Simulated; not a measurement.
# revPBE/3-21G run of H2 (hydrogen)

Aim: the vertical singlet–triplet gap of H2 (hydrogen) at revPBE/3-21G, from 2 runs. 

The results are computed with an electronic-structure code.

23 further runs of the same task are left out: 23 set aside as unsound or not needed.

### Step 1. Starting point

The species is H2 (2 atoms), meant as a singlet with charge 0. SMILES: `[H][H]`. The coordinates come from a PBE0-D4/def2-TZVP relaxation.

Bond lengths: H1–H2 0.746 Å.

### Step 2. A single-point energy at revPBE/3-21G

File molecule.yaml:

```yaml
crystal:
  periodic: [false, false, false]
  atoms:
    - {symbol: H, position_ang: [0.319300, -0.099200, 0.165500]}
    - {symbol: H, position_ang: [-0.319300, 0.099200, -0.165500]}
basis:
  gaussian:
    orbitals: 3-21G.json
hamiltonian:
  xc: {name: revPBE}
accuracy: high
```

The basis set 3-21G is read from a file made from the Basis Set Exchange's data (not shown).

Run with:

```
$ dft run molecule.yaml --threads 1 --pin off --max-ram 2610MiB --events-out events.jsonl --progress --plain --runs-dir runs
```

The log of the run:

```text
Warning: RAYON_NUM_THREADS=1 ignored (pool sized by the plan → 1); use --threads N
Functional definition: revPBE
  name "revPBE"
  parameter kappa = 1.245
  parameter beta = 0.06672455060314922
  exchange = pbe_x(kappa = kappa, mu = beta*pi^2/3)
  correlation = pbe_c(beta = beta)
42 factors; integrals over basis functions are off by at most 3.2e-8 eV
mean field evaluation 1: about -31.7263 eV, gradient 4.8e0 eV
mean field evaluation 2: about -31.8059 eV, gradient 9.9e-1 eV
mean field evaluation 4: about -31.7759 eV, gradient 7.8e-1 eV
mean field evaluation 8: about -31.7780 eV, gradient 7.7e-6 eV
mean field -31.77804221 eV, -1.1678215113 hartree, gradient 8.1e-8 eV, S^2 0.000000; 0 other end points of the search recorded, 0 dependent functions left out
reference -31.77804363 eV, -1.1678215636 hartree; 1, 1 occupied and 3, 3 virtual orbitals, 42 factors
Total energy: -31.77804363 eV, -1.1678215636 hartree
```

Wall time 0.12 s (1 thread of Arm Neoverse V1, shared host).

### Step 3. The triplet at the same level

File input.yaml:

```yaml
crystal:
  periodic: [false, false, false]
  atoms:
    - symbol: H
      position_ang: [0.319300, -0.099200, 0.165500]
    - symbol: H
      position_ang: [-0.319300, 0.099200, -0.165500]
basis:
  gaussian: {orbitals: 3-21G.json}
magnetization: {spin_polarized: true, initial_magnetization: 2}
hamiltonian: {xc: {name: revPBE}}
accuracy: high
```

The basis set 3-21G is read from a file made from the Basis Set Exchange's data (not shown).

Run with:

```
$ dft run input.yaml --threads 1 --pin off --max-ram 2610MiB --events-out events.jsonl --progress --plain --runs-dir runs
```

The log of the run, shortened:

```text
Warning: RAYON_NUM_THREADS=1 ignored (pool sized by the plan → 1); use --threads N
[... 6 set-up lines as earlier in the session ...]
42 factors; integrals over basis functions are off by at most 3.2e-8 eV
mean field evaluation 1: about -20.8464 eV, gradient 8.8e-1 eV
mean field evaluation 2: about -20.8523 eV, gradient 8.9e-2 eV
mean field evaluation 4: about -20.8441 eV, gradient 1.4e-2 eV
mean field evaluation 8: about -20.8441 eV, gradient 9.4e-5 eV
mean field -20.84411264 eV, -0.7660070109 hartree, gradient 5.2e-8 eV, S^2 2.000000; 0 other end points of the search recorded, 0 dependent functions left out
reference -20.84411469 eV, -0.7660070864 hartree; 2, 0 occupied and 2, 4 virtual orbitals, 42 factors
Total energy: -20.84411469 eV, -0.7660070864 hartree
```

Wall time 0.2 s (1 thread of Arm Neoverse V1, shared host).

### Step 4. Summary of results

Level: revPBE/3-21G.

| quantity | value |
| --- | --- |
| singlet: total energy | -1.16782 Eh |
| triplet: total energy | -0.76601 Eh |
| triplet: ⟨S²⟩ | 2.000 |
| vertical energy of the triplet above the singlet | 10.934 eV |

In words: At this shape the triplet lies 10.93 eV (252 kcal/mol) above the singlet.
